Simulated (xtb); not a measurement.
# C2H5BrOSi (SMILES O=C[SiH2]CBr): GFN2-xTB

We compute an optimisation with harmonic vibrations of C2H5BrOSi. 

Program for the calculation: xtb 6.7.1.

16 further runs of the same task are left out: 16 set aside as unsound or not needed.

## 1. Starting point

C2H5BrOSi has 10 atoms, charge 0, and is taken as a singlet. As SMILES, `O=C[SiH2]CBr`. The coordinates come from a GFN2-xTB relaxation. This is one conformer, not always the lowest. The run starts from this shape.

Bond lengths: O1–C2 1.203 Å, C2–Si3 1.924 Å, Si3–C4 1.914 Å, C4–Br5 1.955 Å, C2–H6 1.113 Å, Si3–H7 1.463 Å, Si3–H8 1.459 Å, C4–H9 1.087 Å, C4–H10 1.086 Å. Some angles: O1–C2–Si3 123.1°, C2–Si3–C4 106.1°, Si3–C4–Br5 108.4°, O1–C2–H6 119.2°, Si3–C2–H6 117.7°, C2–Si3–H7 108.0°, C2–Si3–H8 110.7°, C4–Si3–H7 107.9°, C4–Si3–H8 109.3°, Si3–C4–H9 114.1°.

## 2. An optimisation with harmonic vibrations at GFN2-xTB

input.xyz

```xyz
10

O     -0.45467    -1.22807     2.44374
C     -0.34454    -0.32977     1.65071
Si     0.72175    -0.46241     0.05513
C     -0.29819     0.36678    -1.33582
Br    -0.59742     2.23683    -0.84962
H     -0.86750     0.63328     1.84464
H      1.93548     0.32963     0.25445
H      0.96361    -1.85965    -0.29014
H     -1.28318    -0.06899    -1.48503
H      0.22465     0.38236    -2.28807
```

Command:

```
$ xtb input.xyz --gfn2 --ohess vtight | tee input.out
```

The log of the run:

```text
* xtb version 6.7.1
[...]
          :  # basis functions                  37          :
[...]
          :  # electrons                        30          :
[...]
          :  Hamiltonian                  GFN2-xTB          :
[...]
          :  net charge                          0          :
          :  unpaired electrons                  0          :
[...]
   *** convergence criteria satisfied after 15 iterations ***
[...]
   *** GEOMETRY OPTIMIZATION CONVERGED AFTER 6 ITERATIONS ***
[...]
   *** convergence criteria satisfied after 3 iterations ***
[...]
         ::                     SUMMARY                     ::
         :::::::::::::::::::::::::::::::::::::::::::::::::::::
         :: total energy             -16.653916869051 Eh    ::
         :: gradient norm              0.000063456693 Eh/a0 ::
         :: HOMO-LUMO gap              2.468488961639 eV    ::
         ::.................................................::
         :: SCC energy               -16.785095949585 Eh    ::
         :: -> isotropic ES            0.037926624774 Eh    ::
         :: -> anisotropic ES          0.000447758762 Eh    ::
         :: -> anisotropic XC         -0.000351874165 Eh    ::
         :: -> dispersion             -0.006736249280 Eh    ::
         :: repulsion energy           0.131179080534 Eh    ::
         :: add. restraining           0.000000000000 Eh    ::
         :: total charge              -0.000000000000 e     ::
         :::::::::::::::::::::::::::::::::::::::::::::::::::::
[...]
        15        2.0000           -0.3926274             -10.6839 (HOMO)
        16                         -0.3019121              -8.2154 (LUMO)
[...]
     #   Z          covCN         q      C6AA      α(0)
     1   8 O        0.859    -0.314    20.028     6.000
     2   6 C        2.648     0.108    25.604     8.278
     3  14 Si       3.751     0.458    98.001    18.947
     4   6 C        3.636    -0.089    22.601     6.840
     5  35 Br       1.083    -0.195   190.483    22.253
     6   1 H        0.921     0.035     2.524     2.484
     7   1 H        0.918    -0.046     4.001     3.129
     8   1 H        0.919    -0.053     4.169     3.193
     9   1 H        0.926     0.050     2.314     2.379
    10   1 H        0.926     0.046     2.367     2.406
[...]
molecular dipole:
                 x           y           z       tot (Debye)
 q only:        0.669      -0.401      -0.741
   full:        0.548      -0.834      -0.929       3.465
molecular quadrupole (traceless):
[...]
          | TOTAL ENERGY              -16.653916869057 Eh   |
          | TOTAL ENTHALPY            -16.584663621785 Eh   |
          | TOTAL FREE ENERGY         -16.626730206045 Eh   |
          | GRADIENT NORM               0.000063368797 Eh/α |
[...]
```

Standard error:

```text
normal termination of xtb
```

It also wrote vibspectrum:

```text
$vibrational spectrum
#  mode     symmetry     wave number   IR intensity    selection rules
#                         cm**(-1)      (km*mol⁻¹)        IR
     1                      -0.00         0.00000          -
     2                      -0.00         0.00000          -
     3                      -0.00         0.00000          -
     4                      -0.00         0.00000          -
     5                       0.00         0.00000          -
     6                       0.00         0.00000          -
     7        a             46.11         8.40553         YES
     8        a             57.72         5.35321         YES
     9        a            114.40         1.67995         YES
    10        a            176.34         4.22631         YES
    11        a            306.36         7.39953         YES
    12        a            448.82        28.58824         YES
    13        a            506.31        14.98925         YES
    14        a            591.98        50.68461         YES
    15        a            642.58        81.29659         YES
    16        a            670.14        55.59256         YES
    17        a            727.49        19.04504         YES
    18        a            738.24       219.52800         YES
    19        a            757.30       123.47959         YES
    20        a            792.20        72.50647         YES
    21        a           1071.56        10.13015         YES
    22        a           1165.71         5.66926         YES
    23        a           1359.74        29.14747         YES
    24        a           1426.25        12.41992         YES
    25        a           1747.12       178.63160         YES
    26        a           2282.75       182.26676         YES
    27        a           2312.67       296.67746         YES
    28        a           2700.42       109.61599         YES
    29        a           3005.68         4.46845         YES
    30        a           3016.86         4.76729         YES
$end
```

Wall time 0.52 s (1 thread of Intel Xeon 6975P-C (Granite Rapids), shared host).

## 3. What came out

At GFN2-xTB:

```
                      quantity          value
       total energy at the end   -16.65392 Eh
                 dipole moment         3.46 D
                   HOMO energy      -10.68 eV
                   LUMO energy       -8.22 eV
                 HOMO–LUMO gap        2.47 eV
             dispersion energy  -17.69 kJ/mol
mean polarisability (D4 model)     75.9 bohr³
    lowest harmonic wavenumber        46 cm⁻¹
   highest harmonic wavenumber      3017 cm⁻¹
             zero-point energy   159.5 kJ/mol
```

**Reading.** At the final geometry: Bond lengths: O1–C2 1.203 Å, C2–Si3 1.924 Å, Si3–C4 1.914 Å, C4–Br5 1.955 Å, C2–H6 1.112 Å, Si3–H7 1.463 Å, Si3–H8 1.459 Å, C4–H9 1.087 Å, C4–H10 1.086 Å. Some angles: O1–C2–Si3 123.1°, C2–Si3–C4 106.1°, Si3–C4–Br5 108.4°, O1–C2–H6 119.2°, Si3–C2–H6 117.7°, C2–Si3–H7 108.1°, C2–Si3–H8 110.7°, C4–Si3–H7 107.9°, C4–Si3–H8 109.3°, Si3–C4–H9 114.1°. All 24 modes are real, so the shape is a minimum at this level. Mulliken charges run from -0.31 on O1 to +0.46 on Si3.
